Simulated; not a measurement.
# CH₆B₂O: two torsions, part 2 of 2

How does the energy of CH6B2O, SMILES BB(C)O change over two coordinates at once? A grid of runs gives the map.

RKS CAM-B3LYP-D4/def2-SVP. The steps go on from the part before.

## Step 3: Setting up the map

The axes are (1) dihedral C3–B2–O4–H10: 18 values from −180 to 160 °, periodic; (2) dihedral H5–B1–B2–C3: 18 values from −180 to 160 °, periodic.

Nothing else is relaxed (all other coordinates rigid). Energies count from the relaxed molecule at the same level. Points are written as (first, second).

Below, 3 of the grid's runs; all are launched alike.

## Step 4: Point (40°, −40°)

input.yaml reads:

```yaml
crystal:
  periodic: [false, false, false]
  atoms:
    - { symbol: B, position_ang: [-1.31469, 0.946551, -0.575202] }
    - { symbol: B, position_ang: [0.165146, 0.153037, -0.35087] }
    - { symbol: C, position_ang: [0.233313, -1.389688, -0.005467] }
    - { symbol: O, position_ang: [1.298656, 0.893328, -0.478547] }
    - { symbol: H, position_ang: [-2.237615, 0.433549, -1.165543] }
    - { symbol: H, position_ang: [-1.529024, 2.049529, -0.126888] }
    - { symbol: H, position_ang: [-0.262216, -1.985953, -0.789992] }
    - { symbol: H, position_ang: [1.261881, -1.772972, 0.110683] }
    - { symbol: H, position_ang: [-0.313366, -1.602841, 0.928503] }
    - { symbol: H, position_ang: [2.00848, 0.424824, -0.936287] }
basis:
  gaussian: { orbitals: def2-SVP }
hamiltonian:
  xc: { name: CAM-B3LYP }
  dispersion: d4
output:
  forces: true
```

Command:

```console
$ dft run input.yaml --threads 1 --pin off --max-ram 2560MiB --backend cpu --events-out ev --progress --plain --runs-dir out
```

The program printed (excerpt; [...] marks lines left out):

```text
Warning: RAYON_NUM_THREADS=1 ignored (pool sized by the plan → 1); use --threads N
[...]
Functional definition: CAM-B3LYP
[...]
875 factors; integrals over basis functions are off by at most 1.1e-3 eV
272 factors; integrals over basis functions are off by at most 1.7e-5 eV
[...]
mean field -4528.66249533 eV, -166.4252770655 hartree, gradient 3.0e-5 eV, S^2 0.000000; 0 other end points of the search recorded, 0 dependent functions left out
[...]
reference -4528.66261173 eV, -166.4252813434 hartree; 15, 15 occupied and 71, 71 virtual orbitals, 875 factors
Total energy: -4528.77966388 eV, -166.4295829304 hartree
Atom 0 at    -1.314690     0.946551    -0.575202 Å, force    -0.343932     0.268625     0.352548 eV/Å
Atom 1 at     0.165146     0.153037    -0.350870 Å, force    -0.096260    -0.489318     0.402866 eV/Å
Atom 2 at     0.233313    -1.389688    -0.005467 Å, force     0.265263    -0.032094    -0.286158 eV/Å
Atom 3 at     1.298656     0.893328    -0.478547 Å, force    -0.034570     0.365791    -1.038920 eV/Å
Atom 4 at    -2.237615     0.433549    -1.165543 Å, force     0.070565     0.048967    -0.186104 eV/Å
Atom 5 at    -1.529024     2.049529    -0.126888 Å, force    -0.036288    -0.029397     0.037354 eV/Å
Atom 6 at    -0.262216    -1.985953    -0.789992 Å, force    -0.074897    -0.000860     0.020619 eV/Å
Atom 7 at     1.261881    -1.772972     0.110683 Å, force    -0.028802     0.000007     0.055338 eV/Å
Atom 8 at    -0.313366    -1.602841     0.928503 Å, force    -0.037200     0.040691     0.002869 eV/Å
Atom 9 at     2.008480     0.424824    -0.936287 Å, force     0.316121    -0.172411     0.639586 eV/Å
Dipole moment:     0.238996    -0.275701    -0.139103 e Å
```

Wall time 1.7 s (1 thread of Intel Xeon 6975P-C (Granite Rapids), shared host); peak memory 0.17 GiB.

That is 35 kJ/mol from the zero.

## Step 5: The run at (0°, −80°)

input.yaml reads:

```yaml
crystal:
  periodic: [false, false, false]
  atoms:
    - { symbol: B, position_ang: [-1.31469, 0.946551, -0.575202] }
    - { symbol: B, position_ang: [0.165146, 0.153037, -0.35087] }
    - { symbol: C, position_ang: [0.359244, -0.931345, 0.785084] }
    - { symbol: O, position_ang: [1.186072, 0.483305, -1.186222] }
    - { symbol: H, position_ang: [-2.237615, 0.433549, -1.165543] }
    - { symbol: H, position_ang: [-1.529024, 2.049529, -0.126888] }
    - { symbol: H, position_ang: [-0.359931, -1.758226, 0.660124] }
    - { symbol: H, position_ang: [1.372976, -1.367111, 0.813461] }
    - { symbol: H, position_ang: [0.151609, -0.495838, 1.776958] }
    - { symbol: H, position_ang: [1.99914, -0.004973, -1.003527] }
basis:
  gaussian: { orbitals: def2-SVP }
hamiltonian:
  xc: { name: CAM-B3LYP }
  dispersion: d4
output:
  forces: true
```

Command:

```console
$ dft run input.yaml --threads 1 --pin off --max-ram 2560MiB --backend cpu --events-out ev --progress --plain --runs-dir out
```

The program printed (excerpt; [...] marks lines left out):

```text
Warning: RAYON_NUM_THREADS=1 ignored (pool sized by the plan → 1); use --threads N
[...]
Functional definition: CAM-B3LYP
[...]
875 factors; integrals over basis functions are off by at most 1.3e-3 eV
272 factors; integrals over basis functions are off by at most 1.8e-5 eV
[...]
mean field -4529.01840124 eV, -166.4383563666 hartree, gradient 6.0e-5 eV, S^2 0.000000; 0 other end points of the search recorded, 0 dependent functions left out
[...]
reference -4529.01851744 eV, -166.4383606370 hartree; 15, 15 occupied and 71, 71 virtual orbitals, 875 factors
Total energy: -4529.13543646 eV, -166.4426573317 hartree
Atom 0 at    -1.314690     0.946551    -0.575202 Å, force    -0.015355     0.007808    -0.003399 eV/Å
Atom 1 at     0.165146     0.153037    -0.350870 Å, force     0.013283    -0.007450     0.005529 eV/Å
Atom 2 at     0.359244    -0.931345     0.785084 Å, force     0.011113     0.012116     0.009790 eV/Å
Atom 3 at     1.186072     0.483305    -1.186222 Å, force    -0.006673    -0.009662    -0.007799 eV/Å
Atom 4 at    -2.237615     0.433549    -1.165543 Å, force     0.007615     0.012038    -0.029407 eV/Å
Atom 5 at    -1.529024     2.049529    -0.126888 Å, force    -0.008549    -0.016619     0.025925 eV/Å
Atom 6 at    -0.359931    -1.758226     0.660124 Å, force    -0.000578     0.014577    -0.007491 eV/Å
Atom 7 at     1.372976    -1.367111     0.813461 Å, force     0.001078     0.007709     0.008513 eV/Å
Atom 8 at     0.151609    -0.495838     1.776958 Å, force     0.002004    -0.007627     0.008585 eV/Å
Atom 9 at     1.999140    -0.004973    -1.003527 Å, force    -0.003939    -0.012890    -0.010245 eV/Å
Dipole moment:     0.256507    -0.244762     0.158424 e Å
```

Wall time 2.2 s (1 thread of Intel Xeon 6975P-C (Granite Rapids), shared host); peak memory 0.17 GiB.

On the map this point reads 0.5 kJ/mol.

## Step 6: The run at (−140°, −120°)

input.yaml reads:

```yaml
crystal:
  periodic: [false, false, false]
  atoms:
    - { symbol: B, position_ang: [-1.31469, 0.946551, -0.575202] }
    - { symbol: B, position_ang: [0.165146, 0.153037, -0.35087] }
    - { symbol: C, position_ang: [0.732748, -0.147061, 1.095407] }
    - { symbol: O, position_ang: [0.851858, -0.218566, -1.464207] }
    - { symbol: H, position_ang: [-2.237615, 0.433549, -1.165543] }
    - { symbol: H, position_ang: [-1.529024, 2.049529, -0.126888] }
    - { symbol: H, position_ang: [0.021206, -0.761225, 1.67253] }
    - { symbol: H, position_ang: [1.704221, -0.671052, 1.090482] }
    - { symbol: H, position_ang: [0.857484, 0.789002, 1.665337] }
    - { symbol: H, position_ang: [0.822002, 0.443147, -2.167141] }
basis:
  gaussian: { orbitals: def2-SVP }
hamiltonian:
  xc: { name: CAM-B3LYP }
  dispersion: d4
output:
  forces: true
```

Command:

```console
$ dft run input.yaml --threads 1 --pin off --max-ram 2560MiB --backend cpu --events-out ev --progress --plain --runs-dir out
```

The program printed (excerpt; [...] marks lines left out):

```text
Warning: RAYON_NUM_THREADS=1 ignored (pool sized by the plan → 1); use --threads N
[...]
Functional definition: CAM-B3LYP
[...]
875 factors; integrals over basis functions are off by at most 1.1e-3 eV
272 factors; integrals over basis functions are off by at most 1.8e-5 eV
[...]
mean field -4528.65591803 eV, -166.4250353545 hartree, gradient 3.8e-5 eV, S^2 0.000000; 0 other end points of the search recorded, 0 dependent functions left out
[...]
reference -4528.65603229 eV, -166.4250395533 hartree; 15, 15 occupied and 71, 71 virtual orbitals, 875 factors
Total energy: -4528.77289608 eV, -166.4293342185 hartree
Atom 0 at    -1.314690     0.946551    -0.575202 Å, force    -0.248808     0.290745     0.350216 eV/Å
Atom 1 at     0.165146     0.153037    -0.350870 Å, force    -0.349467     0.258899     0.216351 eV/Å
Atom 2 at     0.732748    -0.147061     1.095407 Å, force     0.036254    -0.552161    -0.228993 eV/Å
Atom 3 at     0.851858    -0.218566    -1.464207 Å, force     1.238558     0.357601     0.087987 eV/Å
Atom 4 at    -2.237615     0.433549    -1.165543 Å, force    -0.003944    -0.047458     0.047785 eV/Å
Atom 5 at    -1.529024     2.049529    -0.126888 Å, force    -0.023547     0.098733    -0.143566 eV/Å
Atom 6 at     0.021206    -0.761225     1.672530 Å, force    -0.010945     0.017923     0.105099 eV/Å
Atom 7 at     1.704221    -0.671052     1.090482 Å, force    -0.093507     0.011731    -0.071109 eV/Å
Atom 8 at     0.857484     0.789002     1.665337 Å, force    -0.100857     0.059420    -0.116748 eV/Å
Atom 9 at     0.822002     0.443147    -2.167141 Å, force    -0.443736    -0.495433    -0.247021 eV/Å
Dipole moment:     0.024709     0.199186    -0.125563 e Å
```

It took 1.6 s on 1 thread of Intel Xeon 6975P-C (Granite Rapids), shared host; peak memory 0.17 GiB.

On the map this point reads 35 kJ/mol.

## Step 7: All points together

324 points were computed. Energies in kJ/mol, from the relaxed molecule at the same level; the table lists every other line.

```tsv
dihedral H5–B1–B2–C3 (°) ↓, dihedral C3–B2–O4–H10 (°) →	−180	−140	−100	−60	−20	20	60	100	140
140	14	35	76	64	21	17	57	78	42
100	7	26	60	46	8	7	44	61	29
60	10	35	68	49	11	14	54	66	29
20	19	48	88	68	25	28	72	87	44
−20	19	43	86	72	27	25	68	88	48
−60	10	29	66	53	13	10	49	68	35
−100	7	29	61	44	7	8	46	60	27
−140	15	43	79	59	18	21	64	77	36
−180	21	48	91	74	29	29	73	91	48
```

The dipole moment (D) at each point:

| dihedral H5–B1–B2–C3 (°) ↓, dihedral C3–B2–O4–H10 (°) → | −180 | −140 | −100 | −60 | −20 | 20 | 60 | 100 | 140 |
| --- | --- | --- | --- | --- | --- | --- | --- | --- | --- |
| 140 | 0.99 | 1.11 | 1.44 | 1.79 | 1.92 | 1.90 | 1.80 | 1.48 | 1.10 |
| 100 | 0.99 | 1.12 | 1.44 | 1.73 | 1.86 | 1.85 | 1.73 | 1.45 | 1.12 |
| 60 | 0.99 | 1.11 | 1.47 | 1.76 | 1.87 | 1.89 | 1.75 | 1.43 | 1.11 |
| 20 | 1.00 | 1.10 | 1.48 | 1.83 | 1.95 | 1.96 | 1.84 | 1.47 | 1.12 |
| −20 | 1.01 | 1.10 | 1.43 | 1.81 | 1.95 | 1.95 | 1.85 | 1.51 | 1.14 |
| −60 | 1.01 | 1.12 | 1.42 | 1.73 | 1.87 | 1.87 | 1.76 | 1.48 | 1.14 |
| −100 | 1.01 | 1.14 | 1.46 | 1.74 | 1.85 | 1.85 | 1.72 | 1.43 | 1.13 |
| −140 | 1.01 | 1.14 | 1.51 | 1.82 | 1.91 | 1.92 | 1.77 | 1.41 | 1.10 |
| −180 | 1.00 | 1.13 | 1.50 | 1.86 | 1.97 | 1.96 | 1.84 | 1.46 | 1.10 |

The largest force on an atom (eV/Å) at each point:

```csv
"dihedral H5–B1–B2–C3 (°) ↓, dihedral C3–B2–O4–H10 (°) →",−180,−140,−100,−60,−20,20,60,100,140
140,0.54,1.01,1.01,0.91,0.62,0.66,1.25,1.17,1.33
100,0.47,1.08,1.22,1.04,0.51,0.55,1.13,1.23,1.17
60,0.45,1.28,1.17,1.22,0.62,0.49,0.94,1.09,1.01
20,0.74,1.31,1.12,1.20,0.69,0.83,1.05,1.02,1.10
−20,0.74,1.11,1.03,0.97,0.74,0.71,1.20,1.14,1.31
−60,0.45,1.05,1.07,0.96,0.49,0.61,1.21,1.19,1.29
−100,0.44,1.21,1.17,1.14,0.56,0.51,1.04,1.14,1.11
−140,0.58,1.33,1.18,1.24,0.66,0.54,0.92,1.03,1.04
−180,0.81,1.21,1.10,1.12,0.88,0.81,1.10,1.12,1.23
```

Energy (kJ/mol) at eleven even steps along the easiest path on the interpolated surface, from (0°, −80°): 0, 1, 6, 12, 19, 21, 20, 15, 9, 3, 0.

## Step 8: Outcome

The summary covers parts 1 to 2.

```
                       quantity                                                                   value
                   lowest point                                                  (0°, −80°), 0.5 kJ/mol
         highest computed point                               (−80°, −180°), 91 kJ/mol above the lowest
              dipole moment (D)   0.99 at (−180°, 60°) to 1.98 at (0°, −180°); 1.87 at the lowest point
largest force on an atom (eV/Å)  0.03 at (0°, −80°) to 1.44 at (−120°, −140°); 0.03 at the lowest point
        time for the whole task                                         11 min on 1 thread, shared host
```

What this shows: The lowest computed point is at (0°, −80°), 0.5 kJ/mol from the relaxed molecule at the same level; the map holds 2 wells of about this depth. The highest computed point, (−80°, −180°), lies 91 kJ/mol above the lowest. On the interpolated surface the easiest way out of the lowest well to the well at (0°, 100°) passes a barrier of about 21 kJ/mol. Round the minimum the valley is somewhat tilted: raising dihedral C3–B2–O4–H10 shifts the best value of dihedral H5–B1–B2–C3 upwards (coupling k₁₂/√(k₁₁k₂₂) about −0.1).
